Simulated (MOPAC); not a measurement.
# C2H4GeO (SMILES C#C[O][GeH3]), step by step

We compute a structure relaxation (singlet C2H4GeO, PM7), then a geometry optimisation (singlet C2H4GeO, PM7), then a calculation of the kind “saddle” (singlet C2H4GeO, PM7), then a transition-state search (singlet C2H4GeO, PM7), then vibrational wavenumbers (singlet C2H4GeO, PM7), then the intrinsic reaction coordinate (singlet C2H4GeO, PM7) of C2H4GeO. 

The results are computed with MOPAC 23.2.5.

6 further runs of the same task are left out: 4 that didn't finish, 2 set aside as unsound or not needed.

## Step 1: Starting point

C2H4GeO has 8 atoms, charge 0, and is taken as a singlet. As SMILES, `C#C[O][GeH3]`. Geometry: a GFN2-xTB relaxation, a rough one for these elements and not checked as a minimum. The run starts from this shape.

Bond lengths: C1–C2 1.197 Å, C2–O3 1.295 Å, O3–Ge4 1.763 Å, C1–H5 1.045 Å, Ge4–H6 1.502 Å, Ge4–H7 1.502 Å, Ge4–H8 1.490 Å. Angles: C1–C2–O3 177.3°, C2–O3–Ge4 130.3°, C2–C1–H5 178.8°, O3–Ge4–H6 109.2°, O3–Ge4–H7 109.2°, O3–Ge4–H8 98.5°, H6–Ge4–H7 110.8°, H6–Ge4–H8 114.1°, H7–Ge4–H8 114.1°.

## Step 2: A structure relaxation at PM7 (run 1)

Contents of run.mop:

```
PM7 CYCLES=200 GNORM=0.2 AUX(PRECISION=6) THREADS=1
C2H4GeO

C      1.962610 +1     1.347420 +1     0.256910 +1
C      1.175290 +1     0.449220 +1     0.328710 +1
O      0.367630 +1    -0.557970 +1     0.430200 +1
Ge    -1.261040 +1    -0.782980 +1    -0.206540 +1
H      2.660380 +1     2.124470 +1     0.213150 +1
H     -2.169390 +1     0.261340 +1     0.377040 +1
H     -1.224830 +1    -0.681980 +1    -1.704980 +1
H     -1.510640 +1    -2.159520 +1     0.305510 +1
```

The run is started by

```console
$ mopac run.mop
```

run.out:

```text
MOPAC v23.2.5
PM7 CALCULATION RESULTS
[...]
 *  GNORM      - EXIT WHEN GRADIENT NORM DROPS BELOW 0.200
[...]
           Empirical Formula: C2 H4 O Ge  =     8 atoms
      MOLECULAR POINT GROUP   :   Cs
[...]
 CYCLE:     1 TIME:   0.004 TIME LEFT:  2.00D  GRAD.:   119.079 HEAT:  37.26023
[...]
 CYCLE:    27 TIME:   0.000 TIME LEFT:  2.00D  GRAD.:     0.137 HEAT:  34.79618
[...]
     SCF FIELD WAS ACHIEVED
[...]
          FINAL HEAT OF FORMATION =         34.79622 KCAL/MOL =     145.58740 KJ/MOL
          COSMO AREA              =        121.22 SQUARE ANGSTROMS
          COSMO VOLUME            =        108.01 CUBIC ANGSTROMS
          GRADIENT NORM           =          0.13654          =       0.04827 PER ATOM
          IONIZATION POTENTIAL    =          9.170667 EV
          HOMO LUMO ENERGIES (EV) =         -9.171 -1.440
          NO. OF FILLED LEVELS    =         11
          MOLECULAR WEIGHT        =        116.6430         POINT GROUP:  C1
[...]
                             CARTESIAN COORDINATES
   1    C        1.926494722     1.380316212     0.210742008
   2    C        1.128122809     0.380518550     0.343822260
   3    O        0.379617976    -0.611578930     0.494491547
   4   Ge       -1.246585314    -0.761118317    -0.213936637
   5    H        2.581249344     2.147607371     0.129037794
   6    H       -2.074080837     0.313619265     0.443039546
   7    H       -1.070556681    -0.597534695    -1.701595942
   8    H       -1.564026781    -2.167719336     0.234065627
           Empirical Formula: C2 H4 O Ge  =     8 atoms
      MOLECULAR POINT GROUP   :   C1
[...]
              NET ATOMIC CHARGES AND DIPOLE CONTRIBUTIONS
  ATOM NO.   TYPE          CHARGE      No. of ELECS.   s-Pop       p-Pop
    1          C          -0.393974        4.3940     1.11540     3.27857
    2          C           0.219806        3.7802     1.06756     2.71264
    3          O          -0.532950        6.5329     1.73710     4.79585
    4         Ge           0.190870        3.8091     1.08623     2.72290
    5          H           0.193969        0.8060     0.80603
    6          H           0.098588        0.9014     0.90141
    7          H           0.097371        0.9026     0.90263
    8          H           0.126319        0.8737     0.87368
 DIPOLE           X         Y         Z       TOTAL
 POINT-CHG.    -4.596    -0.788    -1.822     5.006
 HYBRID         0.138    -0.446     0.299     0.554
 SUM           -4.458    -1.234    -1.523     4.870
[...]
 * JOB ENDED NORMALLY *
[...]
```

It took 0.12 s on 1 thread of Intel Xeon Platinum 8375C at 2.90GHz (Ice Lake), shared host.

The path in brief:

```tsv
step	energy from the first frame kept (eV)	largest force (eV/Å)
0	0.0000	4.0400
2	-0.0742	1.1460
4	-0.0915	0.1814
6	-0.0947	0.2004
8	-0.0996	0.0537
10	-0.1008	0.0537
12	-0.1016	0.0536
14	-0.1034	0.0938
16	-0.1045	0.1646
18	-0.1061	0.0430
20	-0.1067	0.0268
22	-0.1068	0.0130
24	-0.1068	0.0058
26	-0.1069	0.0037
```

After the run. Bond lengths: C1–C2 1.286 Å, C2–O3 1.252 Å, O3–Ge4 1.780 Å, C1–H5 1.012 Å, Ge4–H6 1.507 Å, Ge4–H7 1.507 Å, Ge4–H8 1.510 Å. Angles: C1–C2–O3 178.2°, C2–O3–Ge4 124.4°, C2–C1–H5 177.7°, O3–Ge4–H6 105.6°, O3–Ge4–H7 106.1°, O3–Ge4–H8 98.8°, H6–Ge4–H7 114.6°, H6–Ge4–H8 114.8°, H7–Ge4–H8 114.7°.

## Step 3: Base: a geometry optimisation at PM7 (run 2)

Contents of input.mop:

```
pm7 charge=0 cycles=200 gnorm=0.2 threads=1 aux(precision=6)


C      1.962610 1     1.347420 1     0.256910 1
C      1.175290 1     0.449220 1     0.328710 1
O      0.367630 1    -0.557970 1     0.430200 1
Ge    -1.261040 1    -0.782980 1    -0.206540 1
H      2.660380 1     2.124470 1     0.213150 1
H     -2.169390 1     0.261340 1     0.377040 1
H     -1.224830 1    -0.681980 1    -1.704980 1
H      0.775126 1    -1.362537 1     0.980564 1
```

The run is started by

```console
$ mopac input.mop
```

input.out:

```text
MOPAC v23.2.5
PM7 CALCULATION RESULTS
[...]
 *  GNORM      - EXIT WHEN GRADIENT NORM DROPS BELOW 0.200
[...]
           Empirical Formula: C2 H4 O Ge  =     8 atoms
      MOLECULAR POINT GROUP   :   Cs
[...]
 CYCLE:     1 TIME:   0.004 TIME LEFT:  2.00D  GRAD.:    71.059 HEAT:  79.14423
[...]
 CYCLE:    43 TIME:   0.004 TIME LEFT:  2.00D  GRAD.:     0.185 HEAT:  72.80096
[...]
     SCF FIELD WAS ACHIEVED
[...]
          FINAL HEAT OF FORMATION =         72.80096 KCAL/MOL =     304.59920 KJ/MOL
          COSMO AREA              =        123.44 SQUARE ANGSTROMS
          COSMO VOLUME            =        110.81 CUBIC ANGSTROMS
          GRADIENT NORM           =          0.18518          =       0.06547 PER ATOM
          IONIZATION POTENTIAL    =          7.749711 EV
          HOMO LUMO ENERGIES (EV) =         -7.750 -2.337
          NO. OF FILLED LEVELS    =         11
          MOLECULAR WEIGHT        =        116.6430         POINT GROUP:  C1
[...]
                             CARTESIAN COORDINATES
   1    C        1.986941138     1.353409541     0.213928621
   2    C        1.235276950     0.425757232     0.392651836
   3    O        0.346485516    -0.530678569     0.618931289
   4   Ge       -1.286049025    -0.685962255    -0.277908204
   5    H        2.624376658     2.150279569     0.058647793
   6    H       -2.269266659    -0.147508595     0.609610943
   7    H       -1.083679488    -1.060223388    -1.638002717
   8    H        0.775266543    -1.473013727     0.616881895
           Empirical Formula: C2 H4 O Ge  =     8 atoms
      MOLECULAR POINT GROUP   :   C1
[...]
              NET ATOMIC CHARGES AND DIPOLE CONTRIBUTIONS
  ATOM NO.   TYPE          CHARGE      No. of ELECS.   s-Pop       p-Pop
    1          C          -0.154386        4.1544     1.13189     3.02250
    2          C           0.018278        3.9817     1.07074     2.91099
    3          O          -0.321965        6.3220     1.74027     4.58170
    4         Ge          -0.288076        4.2881     1.00958     3.27850
    5          H           0.215047        0.7850     0.78495
    6          H           0.067913        0.9321     0.93209
    7          H           0.040472        0.9595     0.95953
    8          H           0.422718        0.5773     0.57728
 DIPOLE           X         Y         Z       TOTAL
 POINT-CHG.     3.213    -0.220     0.497     3.258
 HYBRID         0.227     0.199    -0.010     0.301
 SUM            3.439    -0.022     0.487     3.474
[...]
 * JOB ENDED NORMALLY *
[...]
```

Wall time 0.16 s (1 thread of Intel Xeon Platinum 8375C at 2.90GHz (Ice Lake), shared host).

The path in brief:

```tsv
step	energy from the first frame kept (eV)	largest force (eV/Å)
0	0.0000	1.9795
2	-0.1036	0.8018
4	-0.1462	1.4160
6	-0.1866	2.4241
8	-0.2215	0.3748
10	-0.2452	0.4626
12	-0.2498	0.1710
14	-0.2539	0.1959
16	-0.2563	0.1443
18	-0.2590	0.1185
20	-0.2614	0.0799
22	-0.2641	0.4248
24	-0.2688	0.0854
26	-0.2714	0.0344
28	-0.2720	0.0591
30	-0.2723	0.0608
32	-0.2730	0.0456
34	-0.2736	0.0307
36	-0.2742	0.0363
38	-0.2745	0.0333
40	-0.2750	0.0132
42	-0.2751	0.0051
```

After the run. Bond lengths: C1–C2 1.207 Å, C2–O3 1.325 Å, O3–Ge4 1.869 Å, C1–H5 1.032 Å, Ge4–H6 1.430 Å, Ge4–H7 1.425 Å, O3–H8 1.035 Å. Angles: C1–C2–O3 175.9°, C2–O3–Ge4 124.3°, C2–C1–H5 179.6°, C2–O3–H8 112.3°, Ge4–O3–H8 106.6°, O3–Ge4–H6 105.8°, O3–Ge4–H7 110.8°, H6–Ge4–H7 142.1°.

## Step 4: A calculation of the kind “saddle” at PM7 (run 3)

Contents of mol.mop:

```
PM7 XYZ BAR=0.05 SADDLE AUX(PRECISION=9) THREADS=1


C      1.926495     1.380316     0.210742
C      1.128123     0.380519     0.343822
O      0.379618    -0.611579     0.494492
Ge    -1.246585    -0.761118    -0.213937
H      2.581249     2.147607     0.129038
H     -2.074081     0.313619     0.443040
H     -1.070557    -0.597535    -1.701596
H     -1.564027    -2.167719     0.234066

C      1.986941     1.353410     0.213929
C      1.235277     0.425757     0.392652
O      0.346486    -0.530679     0.618931
Ge    -1.286049    -0.685962    -0.277908
H      2.624377     2.150280     0.058648
H     -2.269267    -0.147509     0.609611
H     -1.083679    -1.060223    -1.638003
H      0.775267    -1.473014     0.616882
```

The run is started by

```console
$ mopac mol.mop
```

mol.out:

```text
MOPAC v23.2.5
PM7 CALCULATION RESULTS
[...]
           Empirical Formula: C2 H4 O Ge  =     8 atoms
      MOLECULAR POINT GROUP   :   C1
[...]
 GRADIENT NORM       0.172211
[...]
 GRADIENT NORM       4.006466
[...]
          GRADIENT NORM           =          9.86096          =       3.48638 PER ATOM
[...]
          NO. OF FILLED LEVELS    =         11
[...]
     SCF FIELD WAS ACHIEVED
[...]
          FINAL HEAT OF FORMATION =         78.76875 KCAL/MOL =     329.56846 KJ/MOL
          COSMO AREA              =        122.85 SQUARE ANGSTROMS
          COSMO VOLUME            =        109.33 CUBIC ANGSTROMS
          GRADIENT NORM           =          7.75719          =       2.74258 PER ATOM
          IONIZATION POTENTIAL    =          8.466186 EV
          HOMO LUMO ENERGIES (EV) =         -8.466 -2.080
          NO. OF FILLED LEVELS    =         11
          MOLECULAR WEIGHT        =        116.6430         POINT GROUP:  C1
[...]
                             CARTESIAN COORDINATES
   1    C        2.014514511     1.406469229     0.148540454
   2    C        1.240591544     0.499354827     0.359548629
   3    O        0.347552758    -0.399407310     0.588588770
   4   Ge       -1.204854946    -0.921734818    -0.215114670
   5    H        2.664186119     2.178246320    -0.013122927
   6    H       -2.284283491    -0.313470816     0.560822770
   7    H       -1.125410314    -1.015414557    -1.668969442
   8    H        0.390552129    -1.644945595     0.514742513
           Empirical Formula: C2 H4 O Ge  =     8 atoms
      MOLECULAR POINT GROUP   :   C1
[...]
              NET ATOMIC CHARGES AND DIPOLE CONTRIBUTIONS
  ATOM NO.   TYPE          CHARGE      No. of ELECS.   s-Pop       p-Pop
    1          C          -0.311802        4.3118     1.11725     3.19455
    2          C           0.139951        3.8600     1.07443     2.78562
    3          O          -0.522505        6.5225     1.77673     4.74578
    4         Ge          -0.071427        4.0714     1.15267     2.91876
    5          H           0.201036        0.7990     0.79896
    6          H           0.073562        0.9264     0.92644
    7          H           0.045116        0.9549     0.95488
    8          H           0.446068        0.5539     0.55393
 DIPOLE           X         Y         Z       TOTAL
 POINT-CHG.    -0.284    -2.204    -0.457     2.269
 HYBRID        -0.318     0.568    -0.277     0.708
 SUM           -0.602    -1.636    -0.735     1.892
[...]
 * JOB ENDED NORMALLY *
[...]
```

It took 0.75 s on 1 thread of Intel Xeon Platinum 8375C at 2.90GHz (Ice Lake), shared host.

## Step 5: Base: a transition-state search at PM7 (run 4)

Contents of run.mop:

```
PM7 TS GNORM=0.1 CYCLES=150 AUX(PRECISION=9) THREADS=1
PM7 ts

C 2.014515 1 1.406469 1 0.148540 1
C 1.240592 1 0.499355 1 0.359549 1
O 0.347553 1 -0.399407 1 0.588589 1
Ge -1.204855 1 -0.921735 1 -0.215115 1
H 2.664186 1 2.178246 1 -0.013123 1
H -2.284283 1 -0.313471 1 0.560823 1
H -1.125410 1 -1.015415 1 -1.668969 1
H 0.390552 1 -1.644946 1 0.514743 1
```

The run is started by

```console
$ mopac run.mop
```

run.out:

```text
MOPAC v23.2.5
PM7 CALCULATION RESULTS
[...]
 *  GNORM      - EXIT WHEN GRADIENT NORM DROPS BELOW 0.100
[...]
           Empirical Formula: C2 H4 O Ge  =     8 atoms
      MOLECULAR POINT GROUP   :   C1
[...]
 CYCLE:     1 TIME:   0.031 TIME LEFT:  2.00D  GRAD.:     7.768 HEAT:  78.76861
[...]
 CYCLE:    15 TIME:   0.004 TIME LEFT:  2.00D  GRAD.:     0.093 HEAT:  77.92688
[...]
     SCF FIELD WAS ACHIEVED
[...]
          FINAL HEAT OF FORMATION =         77.92688 KCAL/MOL =     326.04606 KJ/MOL
          COSMO AREA              =        123.11 SQUARE ANGSTROMS
          COSMO VOLUME            =        109.55 CUBIC ANGSTROMS
          GRADIENT NORM           =          0.09342          =       0.03303 PER ATOM
          IONIZATION POTENTIAL    =          8.398598 EV
          HOMO LUMO ENERGIES (EV) =         -8.399 -2.102
          NO. OF FILLED LEVELS    =         11
          MOLECULAR WEIGHT        =        116.6430         POINT GROUP:  C1
[...]
                             CARTESIAN COORDINATES
   1    C        2.074344684     1.360838428     0.120175121
   2    C        1.208317110     0.553115844     0.369333711
   3    O        0.293782274    -0.310473743     0.651863720
   4   Ge       -1.203872445    -0.946752820    -0.232584237
   5    H        2.802556199     2.056069479    -0.075076468
   6    H       -2.355206932    -0.656645532     0.613837850
   7    H       -1.109783987    -0.824066829    -1.679447688
   8    H        0.418254196    -1.541024729     0.494453281
           Empirical Formula: C2 H4 O Ge  =     8 atoms
      MOLECULAR POINT GROUP   :   C1
[...]
              NET ATOMIC CHARGES AND DIPOLE CONTRIBUTIONS
  ATOM NO.   TYPE          CHARGE      No. of ELECS.   s-Pop       p-Pop
    1          C          -0.304623        4.3046     1.11824     3.18638
    2          C           0.139839        3.8602     1.06854     2.79162
    3          O          -0.515586        6.5156     1.78281     4.73277
    4         Ge          -0.088726        4.0887     1.14239     2.94634
    5          H           0.202605        0.7974     0.79739
    6          H           0.072026        0.9280     0.92797
    7          H           0.046230        0.9538     0.95377
    8          H           0.448235        0.5518     0.55176
 DIPOLE           X         Y         Z       TOTAL
 POINT-CHG.     0.129    -2.174    -0.612     2.262
 HYBRID        -0.529     0.636    -0.097     0.833
 SUM           -0.400    -1.538    -0.710     1.740
[...]
 * JOB ENDED NORMALLY *
[...]
```

Wall time 0.14 s (1 thread of Intel Xeon Platinum 8375C at 2.90GHz (Ice Lake), shared host).

The path in brief:

```tsv
step	energy from the first frame kept (eV)	largest force (eV/Å)
0	0.0000	0.1841
1	-0.0144	0.1347
2	-0.0304	0.1656
3	-0.0351	0.1405
4	-0.0362	0.0257
5	-0.0363	0.1247
6	-0.0365	0.0397
7	-0.0365	0.0098
8	-0.0364	0.0519
9	-0.0363	0.0957
10	-0.0365	0.0031
11	-0.0364	0.0589
12	-0.0365	0.0049
13	-0.0365	0.0422
14	-0.0365	0.0028
```

After the run. Bond lengths: C1–C2 1.210 Å, C2–O3 1.289 Å, O3–Ge4 1.852 Å, C1–H5 1.026 Å, Ge4–H6 1.458 Å, Ge4–H7 1.455 Å. Angles: C1–C2–O3 179.1°, C2–O3–Ge4 134.4°, C2–C1–H5 178.9°, O3–Ge4–H6 107.0°, O3–Ge4–H7 113.2°, H6–Ge4–H7 127.7°. A long bond or contact: Ge4–H8 1.874 Å.

## Step 6: Base: vibrational wavenumbers at PM7 (run 5)

Contents of calc.mop:

```
PM7 THERMO FORCE AUX(PRECISION=9) THREADS=1
PM7 frequencies

C 2.074345 1 1.360838 1 0.120175 1
C 1.208317 1 0.553116 1 0.369334 1
O 0.293782 1 -0.310474 1 0.651864 1
Ge -1.203872 1 -0.946753 1 -0.232584 1
H 2.802556 1 2.056069 1 -0.075076 1
H -2.355207 1 -0.656646 1 0.613838 1
H -1.109784 1 -0.824067 1 -1.679448 1
H 0.418254 1 -1.541025 1 0.494453 1
```

The run is started by

```console
$ mopac calc.mop
```

calc.out:

```text
MOPAC v23.2.5
PM7 CALCULATION RESULTS
[...]
           Empirical Formula: C2 H4 O Ge  =     8 atoms
      MOLECULAR POINT GROUP   :   C1
[...]
 DIPOLE           X         Y         Z       TOTAL
 POINT-CHG.     1.233    -0.128    -1.893     2.262
 HYBRID        -0.066    -0.413     0.720     0.833
 SUM            1.167    -0.541    -1.172     1.740
          GRADIENT NORM =   0.18255
[...]
         ENERGY IS NOT MEANINGFULL. ZERO POINT ENERGY PRINTED
[...]
 FREQUENCY         -1046.72         O 3 -- H 8         -55.9% (-94.8%)     47.7%
[...]
 FREQUENCY            90.98         C 2 -- Ge4         +23.8% (508.3%)     63.3%
[...]
 FREQUENCY          2079.62         Ge4 -- H 6         +51.5% ( 75.6%)     99.7%
[...]
 FREQUENCY          2257.38         C 1 -- C 2         +45.4% ( 94.1%)    100.0%
[...]
 FREQUENCY          2294.83         Ge4 -- H 7         +51.9% ( 68.2%)     99.9%
[...]
 FREQUENCY          2858.82         C 1 -- H 5         +92.3% ( 99.1%)    100.0%
[...]
   TEMP. (K)   PARTITION FUNCTION   H.O.F.    ENTHALPY  HEAT CAPACITY ENTROPY
                                   KCAL/MOL   CAL/MOLE    CAL/K/MOL  CAL/K/MOL
 298.00  VIB.     0.9934D+01                  1938.9702    14.0662    11.0691
         ROT.     0.7675D+05                   888.2803     2.9808    25.3334
         INT.     0.7624D+06                  2827.2505    17.0470    36.4025
         TRA.     0.1218D+28                  1480.4672     4.9680    40.1747
         TOT.                       77.927    4307.7177    22.0150    76.5772
 200.00  VIB.     0.3540D+01                   785.0924     9.2558     6.4377
         ROT.     0.4220D+05                   596.1613     2.9808    24.1447
[...]
           FORCE CONSTANT IN CARTESIAN COORDINATES (Millidynes/A)
    ATOM   CHEMICAL       X               Y               Z
   NUMBER   SYMBOL  FORCE CONSTANT  FORCE CONSTANT  FORCE CONSTANT
      1       C       20.022087        0.958292        0.971478
      2       C       24.083584        1.067356        1.123800
      3       O        8.633677        1.211196        1.542671
      4      Ge        2.171693        2.852502        2.167299
      5       H        4.430132        0.332001        0.336671
      6       H        0.989294        0.263945        1.837934
      7       H        0.409673        2.153143        0.549230
      8       H       -0.313764        0.543389        1.629597
[...]
 * JOB ENDED NORMALLY *
[...]
```

Wall time 0.14 s (1 thread of Intel Xeon Platinum 8375C at 2.90GHz (Ice Lake), shared host).

## Step 7: Base: the intrinsic reaction coordinate at PM7 (path step 0.1 angstrom) (run 6)

Contents of job.mop:

```
PM7 CYCLES=60 IRC=1* X-PRIORITY=0.1 AUX(PRECISION=9) THREADS=1
C2H4GeO charge 0

C      2.074345 +1     1.360838 +1     0.120175 +1
C      1.208317 +1     0.553116 +1     0.369334 +1
O      0.293782 +1    -0.310474 +1     0.651864 +1
Ge    -1.203872 +1    -0.946753 +1    -0.232584 +1
H      2.802556 +1     2.056069 +1    -0.075076 +1
H     -2.355207 +1    -0.656646 +1     0.613838 +1
H     -1.109784 +1    -0.824067 +1    -1.679448 +1
H      0.418254 +1    -1.541025 +1     0.494453 +1
```

The run is started by

```console
$ mopac job.mop
```

job.out:

```text
MOPAC v23.2.5
PM7 CALCULATION RESULTS
[...]
          CARTESIAN COORDINATES
    NO.       ATOM           X           Y           Z
     1         C          2.0743      1.3608      0.1202
     2         C          1.2083      0.5531      0.3693
     3         O          0.2938     -0.3105      0.6519
     4        Ge         -1.2039     -0.9468     -0.2326
     5         H          2.8026      2.0561     -0.0751
     6         H         -2.3552     -0.6566      0.6138
     7         H         -1.1098     -0.8241     -1.6794
     8         H          0.4183     -1.5410      0.4945
           Empirical Formula: C2 H4 O Ge  =     8 atoms
      MOLECULAR POINT GROUP   :   C1
[...]
 DIPOLE           X         Y         Z       TOTAL
 POINT-CHG.     1.231    -0.127    -1.893     2.261
 HYBRID        -0.067    -0.413     0.720     0.833
 SUM            1.164    -0.540    -1.173     1.738
          GRADIENT NORM =   0.19961
[...]
     POINT   POTENTIAL  +  ENERGY LOST   =   TOTAL      ERROR    REF%   MOVEMENT
       1      77.92688      0.00000         77.92688   0.00000     1   %  0.0000
[...]
     POINT   POTENTIAL  +  ENERGY LOST   =   TOTAL      ERROR    REF%   MOVEMENT
       1      77.92690      0.00000         77.92690   0.00000     1   %  0.0000
[...]
 * JOB ENDED NORMALLY *
[...]
```

Run time: 3.6 s. Hardware: 1 thread of Intel Xeon Platinum 8375C at 2.90GHz (Ice Lake), shared host.

Steps, from the record of the run:

```tsv
step	energy from the first frame kept (eV)
0	0.0000
3	0.0018
6	0.0067
9	0.0145
12	0.0293
15	0.0688
18	0.1461
21	0.2663
24	0.4502
27	0.7284
30	1.1315
33	1.5889
36	1.8488
39	1.8268
42	1.7465
45	1.7032
48	1.6805
51	1.6679
54	1.6573
57	1.6504
60	1.6454
63	1.6424
64	1.6418
```

## Step 8: What came out

| quantity | value |
| --- | --- |
| run 1, PM7: dipole moment | 4.87 D |
| run 1, PM7: HOMO energy | -9.17 eV |
| run 1, PM7: LUMO energy | -1.44 eV |
| run 1, PM7: HOMO–LUMO gap | 7.73 eV |
| run 1, PM7: heat of formation | 34.8 kcal/mol |
| base, run 2: dipole moment | 3.47 D |
| base, run 2: HOMO energy | -7.75 eV |
| base, run 2: LUMO energy | -2.34 eV |
| base, run 2: HOMO–LUMO gap | 5.41 eV |
| base, run 2: heat of formation | 72.8 kcal/mol |
| run 3, PM7: dipole moment | 1.89 D |
| run 3, PM7: HOMO energy | -8.47 eV |
| run 3, PM7: LUMO energy | -2.08 eV |
| run 3, PM7: HOMO–LUMO gap | 6.39 eV |
| run 3, PM7: heat of formation | 78.8 kcal/mol |
| run 3, PM7: largest force on an atom | 0.185 eV/Å |
| base, run 4: dipole moment | 1.74 D |
| base, run 4: HOMO energy | -8.40 eV |
| base, run 4: LUMO energy | -2.10 eV |
| base, run 4: HOMO–LUMO gap | 6.30 eV |
| base, run 4: heat of formation | 77.9 kcal/mol |
| base, run 5: heat of formation | 77.9 kcal/mol |
| base, run 5: lowest harmonic wavenumber | 1047i cm⁻¹ (imaginary) |
| base, run 5: highest harmonic wavenumber | 2859 cm⁻¹ |
| base, run 6: heat of formation | 77.9 kcal/mol |

In words: The optimisation (run 1, PM7) took 26 steps and changed the energy by -0.107 eV. The optimisation (base, run 2) took 42 steps and changed the energy by -0.275 eV. 1 mode is imaginary (lowest 1047i cm⁻¹): a first-order saddle point.
